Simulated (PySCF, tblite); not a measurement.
# B₂Cl₅GeH: geometry, infrared bands and NMR shifts

What infrared bands and NMR shifts should B₂Cl₅GeH (`Cl[B](Cl)[GeH]([Cl])[B](Cl)Cl`) show?

The runs use tblite 0.8.0 and PySCF 2.14.0, with density-fitted response routines of our own; the level of theory stands in each step. All values are computed, except where a source is named. Atoms count from 0, in the outputs and in this text.

**1. The starting structure**

9 atoms, charge 0, multiplicity 1; geometry from: force field or distance geometry start.

Bonds of the start (Å): Cl0–B1 1.84, B1–Cl2 1.83, B1–Ge3 2.02, Ge3–Cl4 2.15, Ge3–B5 2.01, B5–Cl6 1.84, B5–Cl7 1.85, Ge3–H8 1.56.

**2. Optimising the geometry with GFN2-xTB**

What the job is given:

```
{"job": {"kind": "relax", "xc": "GFN2-xTB", "basis": "xTB"}, "charge": 0, "multiplicity": 1}
Cl    -3.044200     0.553400     0.803300
B     -1.536200     0.689000    -0.236400
Cl    -1.281100     2.129200    -1.336600
Ge    -0.126100    -0.751000    -0.138400
Cl     0.154600    -1.627100    -2.085900
B      1.607700     0.042300     0.504000
Cl     2.381900    -0.549400     2.067700
Cl     2.433200     1.379100    -0.468700
H     -0.576300    -1.859600     0.865700
```

Run with:

```console
> OMP_NUM_THREADS=1 python probes_run.py task.json out
```

This one command runs all jobs of the session in turn.

Standard output:

```text
step      E/eV     max force
  0    -756.30100    2.337
  1    -756.65981    1.718
  2    -756.94392    1.147
  3    -756.98855    0.398
  4    -757.00224    0.280
  5    -757.02944    0.252
  6    -757.03141    0.179
  7    -757.03503    0.126
  8    -757.03568    0.124
  9    -757.04088    0.136
 10    -757.04156    0.106
 11    -757.04212    0.043
 12    -757.04236    0.054
 13    -757.04263    0.076
 14    -757.04299    0.087
 15    -757.04353    0.084
 16    -757.04407    0.066
 17    -757.04449    0.066
 18    -757.04487    0.076
 19    -757.04551    0.128
 20    -757.04651    0.162
 21    -757.04765    0.142
 22    -757.04837    0.072
 23    -757.04861    0.031
 24    -757.04871    0.033
 25    -757.04882    0.037
 26    -757.04893    0.036
 27    -757.04901    0.027
 28    -757.04904    0.018
 29    -757.04906    0.015
 30    -757.04908    0.012
 31    -757.04909    0.012
 32    -757.04911    0.021
 33    -757.04915    0.031
 34    -757.04921    0.039
 35    -757.04932    0.035
 36    -757.04943    0.030
 37    -757.04950    0.020
 38    -757.04954    0.023
 39    -757.04959    0.030
 40    -757.04966    0.030
 41    -757.04972    0.024
 42    -757.04976    0.012
 43    -757.04976    0.003
```

Relaxation path: (not every step is listed)

| step | energy from step 0 (eV) | largest force (eV/Å) |
| --- | --- | --- |
| 0 | 0.0000 | 2.3374 |
| 1 | -0.3588 | 1.7183 |
| 2 | -0.6429 | 1.1471 |
| 3 | -0.6875 | 0.3980 |
| 4 | -0.7012 | 0.2800 |
| 5 | -0.7284 | 0.2522 |
| 6 | -0.7304 | 0.1792 |
| 7 | -0.7340 | 0.1256 |
| 8 | -0.7347 | 0.1236 |
| 11 | -0.7411 | 0.0427 |
| 14 | -0.7420 | 0.0866 |
| 17 | -0.7435 | 0.0663 |
| 20 | -0.7455 | 0.1623 |
| 23 | -0.7476 | 0.0309 |
| 26 | -0.7479 | 0.0356 |
| 29 | -0.7481 | 0.0152 |
| 32 | -0.7481 | 0.0215 |
| 35 | -0.7483 | 0.0352 |
| 38 | -0.7485 | 0.0234 |
| 39 | -0.7486 | 0.0304 |
| 40 | -0.7487 | 0.0295 |
| 41 | -0.7487 | 0.0237 |
| 42 | -0.7488 | 0.0116 |
| 43 | -0.7488 | 0.0033 |

Distances of close pairs at the start and the end, largest changes first:

| bond | before (Å) | after (Å) | change (Å) |
| --- | --- | --- | --- |
| B5–Cl7 | 1.848 | 1.703 | -0.145 |
| B5–Cl6 | 1.842 | 1.698 | -0.144 |
| Cl0–B1 | 1.837 | 1.698 | -0.138 |
| B1–Cl2 | 1.830 | 1.703 | -0.128 |
| Ge3–B5 | 2.012 | 2.067 | +0.055 |
| B1–Ge3 | 2.018 | 2.067 | +0.050 |
| Ge3–H8 | 1.562 | 1.521 | -0.041 |
| Ge3–Cl4 | 2.154 | 2.137 | -0.016 |

The next job starts from the end point, and lists it.

**3. Infrared spectrum with GFN2-xTB**

What the job is given:

```
{"job": {"kind": "ir", "xc": "GFN2-xTB", "basis": "xTB"}, "charge": 0, "multiplicity": 1}
Cl    -3.069956     0.602986     0.680825
B     -1.648235     0.714279    -0.241746
Cl    -1.437082     2.014515    -1.320367
Ge    -0.124390    -0.670084    -0.053182
Cl     0.161757    -1.508639    -1.998345
B      1.726817     0.027737     0.546157
Cl     2.463618    -0.528298     1.971897
Cl     2.500831     1.212067    -0.401015
H     -0.559800    -1.858570     0.790597
```

Standard output:

```text
mode    cm-1     km/mol
  1       8.3      0.00
  2      11.9      0.09
  3      34.9      0.16
  4      53.9      1.16
  5      73.9      0.87
  6     108.1      1.50
  7     156.8      1.03
  8     200.2     14.41
  9     208.4      3.67
 10     319.9      3.45
 11     331.1      4.05
 12     355.9      0.05
 13     362.3     18.68
 14     375.4      0.26
 15     641.7    140.66
 16     651.2    125.88
 17     752.3     33.97
 18     762.5     17.46
 19     778.4     74.22
 20     779.5      3.77
 21    1863.5    357.74
```

Which atoms move in the most intense modes:

| cm⁻¹ | km/mol | atoms |
| --- | --- | --- |
| 200 | 14.4 | Ge3 41 %, Cl6 14 %, Cl0 14 %, Cl7 13 % |
| 362 | 18.7 | Cl4 64 %, Ge3 28 % |
| 642 | 140.7 | H8 86 % |
| 651 | 125.9 | H8 96 % |
| 752 | 34.0 | B1 43 %, B5 39 % |
| 762 | 17.5 | B5 43 %, B1 39 % |
| 778 | 74.2 | B5 48 %, B1 35 % |
| 1864 | 357.7 | H8 99 % |

**4. Shielding tensors: PBE0/pcSseg-1**

The job, as its differences from that of step 3:

```diff
@@ -1,2 +1,2 @@
-{"job": {"kind": "ir", "xc": "GFN2-xTB", "basis": "xTB"}, "charge": 0, "multiplicity": 1}
+{"job": {"kind": "nmr", "xc": "PBE0", "basis": "pcSseg-1"}, "charge": 0, "multiplicity": 1}
 Cl    -3.069956     0.602986     0.680825
```

With the program's defaults for keys left out, this is: GIAO PBE0/pcSseg-1 NMR shielding, non-relativistic, gas phase.

Standard output:

```text
coarse grid: 51832 points
cycle   1  E = -4427.0081438205  dE =  4.834e-01  |g| = 9.257e-01  |ddm| = 3.182e+00
cycle   2  E = -4426.9227086447  dE =  8.544e-02  |g| = 1.079e+00  |ddm| = 1.345e+00
cycle   3  E = -4427.0888260253  dE = -1.661e-01  |g| = 1.406e-01  |ddm| = 9.551e-01
cycle   4  E = -4427.0937273708  dE = -4.901e-03  |g| = 5.316e-02  |ddm| = 1.891e-01
cycle   5  E = -4427.0943796907  dE = -6.523e-04  |g| = 7.311e-03  |ddm| = 5.076e-02
cycle   6  E = -4427.0943911153  dE = -1.142e-05  |g| = 1.945e-03  |ddm| = 1.000e-02
cycle   7  E = -4427.0943920331  dE = -9.178e-07  |g| = 3.564e-04  |ddm| = 2.596e-03
final grid: 99560 points
cycle   8  E = -4427.0944505686  dE = -2.994e-08  |g| = 3.809e-04  |ddm| = 1.356e-03
cycle   9  E = -4427.0944505624  dE =  6.152e-09  |g| = 4.107e-04  |ddm| = 8.924e-04
cycle  10  E = -4427.0944505989  dE = -3.651e-08  |g| = 3.380e-05  |ddm| = 4.807e-04
cycle  11  E = -4427.0944505992  dE = -2.456e-10  |g| = 6.589e-06  |ddm| = 4.163e-05
converged SCF energy = -4427.0944505992

GIAO shielding tensors (ppm)
atom      isotropic    diamagn.    paramagn.     s11        s22        s33       span
  0 Cl     563.029    1146.635    -583.605    201.379    600.596    887.113    685.734
  1 B       29.522     190.735    -161.214    -24.940     20.368     93.137    118.076
  2 Cl     561.674    1147.050    -585.377    188.637    584.637    911.747    723.109
  3 Ge    1452.695    2754.418   -1301.722   1349.863   1455.471   1552.752    202.889
  4 Cl    1043.699    1147.899    -104.200   1017.413   1023.246   1090.438     73.025
  5 B       29.511     190.714    -161.203    -24.991     20.397     93.128    118.119
  6 Cl     562.572    1146.638    -584.066    200.853    600.248    886.614    685.761
  7 Cl     562.363    1147.049    -584.686    189.978    585.118    911.993    722.015
  8 H       26.517      28.203      -1.686     20.754     21.326     37.469     16.715
```

Run time: 62 s. Hardware: 1 thread of Arm Neoverse N1, shared host; peak memory 1 GiB.

The references, computed at this level on geometries of the same kind, shield at (ppm): ¹H TMS 31.72, ¹¹B BF3·OEt2 100.1, ⁷³Ge GeMe4 1331, ³⁵Cl HCl 950. Their shielding less the atom's gives the shift. The references are single molecules in the gas phase. Atoms listed in one row are averaged.

| atoms | environment | σ (ppm) | δ (ppm) |
| --- | --- | --- | --- |
| H8 | hydrogen on a germanium bonded to 2 B, Cl | 26.52 | 5.20 |
| Cl0, Cl2, Cl6, Cl7 | chlorine bonded to B | 562 | 387 |
| Cl4 | chlorine bonded to Ge | 1044 | -94 |
| B1, B5 | boron bonded to 2 Cl, Ge | 29.5 | 70.6 |
| Ge3 | germanium bonded to 2 B, Cl, H | 1453 | -122 |

The run also stored atomic charges by several schemes (e):

| atoms | Mulliken | IAO | Hirshfeld | ESP fit |
| --- | --- | --- | --- | --- |
| Cl0, Cl2, Cl6, Cl7 | -0.12 | 0.01 | -0.03 | -0.06 |
| B1, B5 | 0.25 | -0.11 | 0.08 | 0.16 |
| Ge3 | 0.22 | 0.55 | 0.20 | 0.21 |
| Cl4 | -0.32 | -0.31 | -0.17 | -0.21 |

Mayer bond orders: Cl0–B1 1.21, B1–Cl2 1.21, B1–Ge3 0.89, Ge3–Cl4 0.96, Ge3–B5 0.89, B5–Cl6 1.21, B5–Cl7 1.21.

**5. Outcome**

| quantity | value |
| --- | --- |
| strongest single infrared mode (GFN2-xTB) | 1864 cm⁻¹, 358 km/mol |
| zero-point energy (GFN2-xTB) | 12.6 kcal/mol |
| ¹H shifts against TMS (PBE0/pcSseg-1) | 5.20 ppm |
| ³⁵Cl shifts against HCl (PBE0/pcSseg-1, means over atoms taken as alike) | 387, -94 ppm |
| ¹¹B shifts against BF3·OEt2 (PBE0/pcSseg-1, means over atoms taken as alike) | 70.6 ppm |
| ⁷³Ge shifts against GeMe4 (PBE0/pcSseg-1) | -122 ppm |

What this shows: The optimisation took 43 steps and gained 0.749 eV; among the close pairs (by a distance rule), B5–Cl7 changed most, from 1.848 to 1.703 Å. No mode is imaginary among the 21: a minimum at this level. The strongest single mode, at 1864 cm⁻¹, moves mainly H8. GFN2-xTB is a fitted tight-binding method: band positions and strengths are rough. Its intensities can rank the bands wrongly. At PBE0/pcSseg-1: The largest span, 704 ppm, is at Cl0, Cl2, Cl6, Cl7, where the paramagnetic term is -584 ppm. Spin-orbit coupling is left out, which matters for shieldings and couplings at and beside the heavy atoms.
